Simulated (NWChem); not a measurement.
|  | SMILES | formula | geometry optimised at |
|---|---|---|---|
| A | O[Si@@H](F)[SiH2]F | Si2H4OF2 | PBE0/def2-SVP |
| B | O=C1SCCC1 | C4H6OS | PBE0/def2-SVP |
| C | CCCCO | C4H10O | PBE0/def2-SVP |
| D | O[SiH2][SiH](F)F | Si2H4OF2 | PBE0/def2-SVP |

Problem. Rank by dipole moment, lowest first, as NWChem gives it at B3LYP/def2-TZVP. Flexible species stand in one conformer each, which need not be the lowest.

Solution. D (1.15 D), C (1.51 D), A (2.44 D), B (4.17 D)
